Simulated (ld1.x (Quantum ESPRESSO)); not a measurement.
**Pseudopotential generation for Sn: ultrasoft, PBE**

Do these settings give a usable potential? It is generated, then checked for transferability, scattering, ghosts and hardness.

Program: ld1.x (Quantum ESPRESSO) 7.5. Reference atom: PBE, scalar-relativistic, spherical and spin-unpolarised. All values are calculated.

**1. The design**

The settings as typed:

* element: tin (Sn, Z = 50)
* type: ultrasoft
* frozen core: [Kr] 4d10
* valence charge: 4
* reference configuration: 5s2 5p2
* partial waves: 5s (bound): rcut 1.95, rcutus 2.15 bohr; 5s channel at 1.6 Ry: rcut 1.95, rcutus 2.15 bohr; 5p (bound): rcut 2.10, rcutus 2.50 bohr; 5p channel at 2.25 Ry: rcut 2.10, rcutus 2.50 bohr; 5d channel at -0.15 Ry: rcut 1.45, rcutus 1.85 bohr; 5d channel at 1.5 Ry: rcut 1.45, rcutus 1.85 bohr
* local potential: all-electron potential smoothed inside 1.40 bohr (lloc = -2)
* core correction: not asked for
* augmentation charge: built from norm-conserving waves at rcut, not smoothed further

**2. Generation**

The input, Sn.in:

```
 &input
   title='Sn', zed=50., rel=1, dft='PBE', iswitch=3,
   config='[Kr] 4d10 5s2 5p2 5d-2',
   nld=3, rlderiv=2.70, eminld=-3.0, emaxld=5.0, deld=0.02
 /
 &inputp
   pseudotype=3, tm=.true., lloc=-2, rcloc=1.40,
   nlcc=.false.,
   file_pseudopw='Sn.UPF', file_wfcaegen='ae.wfc', file_wfcncgen='nc.wfc', file_beta='beta', file_chi='chi', file_wfcusgen='us.wfc'
 /
6
5S  1  0   2.00   0.00  1.95  2.15  0.0
5S  1  0   0.00   1.60  1.95  2.15  0.0
5P  2  1   2.00   0.00  2.10  2.50  0.0
5P  2  1   0.00   2.25  2.10  2.50  0.0
5D  3  2  -2.00  -0.15  1.45  1.85  0.0
5D  3  2  -2.00   1.50  1.45  1.85  0.0
 &test
   configts(1)='5s2 5p2'
 /
```

Started as:

```sh
ld1.x < Sn.in > Sn.out
```

What the program wrote to Sn.out (without the banner and most projector matrices):

```text
     Program LD1 v.7.5
     --------------------------- All-electron run ----------------------------

     Sn
     scalar relativistic calculation

     atomic number is 50.00
     dft =PBE   lsd =0 sic =0 latt =0  beta=0.20 tr2=1.0E-14
     Exchange-correlation= PBE
                           (   1   4   3   4   0   0   0)
     mesh =1243 r(mesh) = 100.78374 a.u. xmin = -7.00 dx = 0.01250
     1 Ry =  13.60569312 eV, c = 137.03599908

     n l     nl                  e(Ry)          e(Ha)          e(eV)
     1 0     1S 1( 2.00)     -2132.5094     -1066.2547    -29014.2686
     2 0     2S 1( 2.00)      -321.9321      -160.9660     -4380.1088
     2 1     2P 1( 6.00)      -288.9932      -144.4966     -3931.9523
     3 0     3S 1( 2.00)       -62.1247       -31.0624      -845.2497
     3 1     3P 1( 6.00)       -51.3616       -25.6808      -698.8107
     4 0     4S 1( 2.00)        -9.8437        -4.9218      -133.9301
     4 1     4P 1( 6.00)        -6.5928        -3.2964       -89.7001
     3 2     3D 1(10.00)       -34.7961       -17.3980      -473.4246
     4 2     4D 1(10.00)        -1.8991        -0.9496       -25.8391
     5 0     5S 1( 2.00)        -0.7753        -0.3877       -10.5488
     5 1     5P 1( 2.00)        -0.2715        -0.1358        -3.6941

     final scf error:  8.2E-15 reached in  31 iterations

     Etot =  -12354.410875 Ry,   -6177.205437 Ha, -168090.323077 eV

     Ekin =   12899.149735 Ry,    6449.574868 Ha,  175501.872843 eV
     Encl =  -29875.374000 Ry,  -14937.687000 Ha, -406475.170578 eV
     Eh   =    4951.344976 Ry,    2475.672488 Ha,   67366.480290 eV
     Exc  =    -329.531586 Ry,    -164.765793 Ha,   -4483.505633 eV

     normalization and overlap integrals

     s(1S/1S) =  1.000000  <r> =   0.0291  <r2> =    0.0011  r(max) =   0.0188
     s(2S/2S) =  1.000000  <r> =   0.1255  <r2> =    0.0186  r(max) =   0.1054
     s(2P/2P) =  1.000000  <r> =   0.1096  <r2> =    0.0147  r(max) =   0.0853
     s(3S/3S) =  1.000000  <r> =   0.3393  <r2> =    0.1317  r(max) =   0.3090
     s(3P/3P) =  1.000000  <r> =   0.3377  <r2> =    0.1323  r(max) =   0.3013
     s(4S/4S) =  1.000000  <r> =   0.8186  <r2> =    0.7582  r(max) =   0.7412
     s(4P/4P) =  1.000000  <r> =   0.8859  <r2> =    0.8969  r(max) =   0.7890
     s(3D/3D) =  1.000000  <r> =   0.3146  <r2> =    0.1175  r(max) =   0.2498
     s(4D/4D) =  1.000000  <r> =   1.0991  <r2> =    1.4383  r(max) =   0.8829
     s(5S/5S) =  1.000000  <r> =   2.3966  <r2> =    6.5684  r(max) =   2.0147
     s(5P/5P) =  1.000000  <r> =   3.2510  <r2> =   12.4120  r(max) =   2.5548

     ------------------------ End of All-electron run ------------------------

     --------------------- Generating US pseudopotential ---------------------

      Generating local potential from pseudized AE potential:
      Matching radius rcloc =   1.4000
      Enforcing V''(0)=0 (lloc=-2)

      Local pseudo, rcloc= 1.402 Estimated cut-off energy=    16.35 Ry

      Wfc   5S  rcut= 1.941  Using Troullier-Martins method
      Wfc-us  5S rcutus= 2.145  Estimated cut-off energy=     9.89 Ry

      Wfc   5S  rcut= 1.941  Using Troullier-Martins method
      Wfc-us  5S rcutus= 2.145  Estimated cut-off energy=    14.86 Ry

      Wfc   5P  rcut= 2.092  Using Troullier-Martins method
      Wfc-us  5P rcutus= 2.492  Estimated cut-off energy=    11.99 Ry

      Wfc   5P  rcut= 2.092  Using Troullier-Martins method
      Wfc-us  5P rcutus= 2.492  Estimated cut-off energy=    19.17 Ry

      Wfc   5D  rcut= 1.438  Using Troullier-Martins method
      Wfc-us  5D rcutus= 1.846  Estimated cut-off energy=    60.95 Ry

      Wfc   5D  rcut= 1.438  Using Troullier-Martins method
      Wfc-us  5D rcutus= 1.846  Estimated cut-off energy=    28.95 Ry

     ------------------- End of pseudopotential generation -------------------

     [... the all-electron block is printed once more ...]


     Computing logarithmic derivative in   2.70269
     Message from routine run_pseudo:
     Warning: convergence not achieved
     Computing logarithmic derivative in   2.70269
     Computing the partial wave expansion
     R is outside the sphere for l=    0 j= 0.00
     R is outside the sphere for l=    0 j= 0.00
     R is outside the sphere for l=    1 j= 0.00
     R is outside the sphere for l=    1 j= 0.00
     R is outside the sphere for l=    2 j= 0.00
     R is outside the sphere for l=    2 j= 0.00

     ---------------------- Testing the pseudopotential ----------------------

     Sn
     scalar relativistic calculation

     atomic number is 50.00   valence charge is  4.00
     dft =PBE   lsd =0 sic =0 latt =0  beta=0.20 tr2=1.0E-14
     mesh =1243 r(mesh) = 100.78374 xmin = -7.00 dx = 0.01250

     n l     nl             e AE (Ry)        e PS (Ry)    De AE-PS (Ry)
     1 0     5S   1( 2.00)       -0.77532       -0.77533        0.00000
     2 1     5P   1( 2.00)       -0.27151       -0.27151        0.00000

     eps = 7.7E-14  iter =201

     Etot =  -12354.410875 Ry,   -6177.205437 Ha, -168090.323077 eV
     Etotps =    -6.726348 Ry,      -3.363174 Ha,     -91.516632 eV

     Ekin =       2.154367 Ry,       1.077183 Ha,      29.311650 eV
     Encl =     -14.273380 Ry,      -7.136690 Ha,    -194.199234 eV
     Ehrt =       5.144165 Ry,       2.572082 Ha,      69.989929 eV
     Ecxc =      -1.764107 Ry,      -0.882053 Ha,     -24.001897 eV
     Epseu=       2.012607 Ry,       1.006304 Ha,      27.382920 eV

     ---------------------- End of pseudopotential test ----------------------
```

Run time: 2.8 s. Hardware: 1 thread of Neoverse-V2, shared host. This counts the later configuration tests of the new file too.

All-electron and pseudo partial waves u(r) = r·R(r), from the program's wave files:

```
r (bohr)    5s AE   5s PS    5p AE   5p PS
   0.125  -0.0683  0.0619  -0.0082  0.0048
   0.250   0.2281  0.1237   0.1596  0.0190
   0.375   0.0348  0.1854   0.0300  0.0421
   0.500  -0.2366  0.2468  -0.1493  0.0729
   0.625  -0.3504  0.3076  -0.2448  0.1103
   0.750  -0.3027  0.3674  -0.2447  0.1529
   0.875  -0.1579  0.4256  -0.1785  0.1989
   1.000   0.0235  0.4815  -0.0783  0.2468
   1.125   0.2028  0.5342   0.0331  0.2950
   1.250   0.3602  0.5828   0.1418  0.3422
   1.375   0.4881  0.6262   0.2407  0.3872
   1.500   0.5854  0.6634   0.3267  0.4290
   1.625   0.6547  0.6936   0.3990  0.4668
   1.750   0.6996  0.7157   0.4581  0.5003
   1.875   0.7243  0.7292   0.5051  0.5292
   2.000   0.7327  0.7334   0.5412  0.5534
   2.125   0.7282  0.7282   0.5678  0.5729
   2.250   0.7137  0.7137   0.5861  0.5876
   2.375   0.6917  0.6917   0.5973  0.5974
   2.500   0.6643  0.6643   0.6024  0.6024
   2.625   0.6331  0.6331   0.6023  0.6023
   2.750   0.5995  0.5995   0.5980  0.5980
   2.875   0.5645  0.5645   0.5901  0.5901
   3.000   0.5291  0.5291   0.5793  0.5793
   3.125   0.4938  0.4938   0.5661  0.5661
   3.250   0.4592  0.4592   0.5511  0.5511
```

(Part 1 of 2 ends here.)
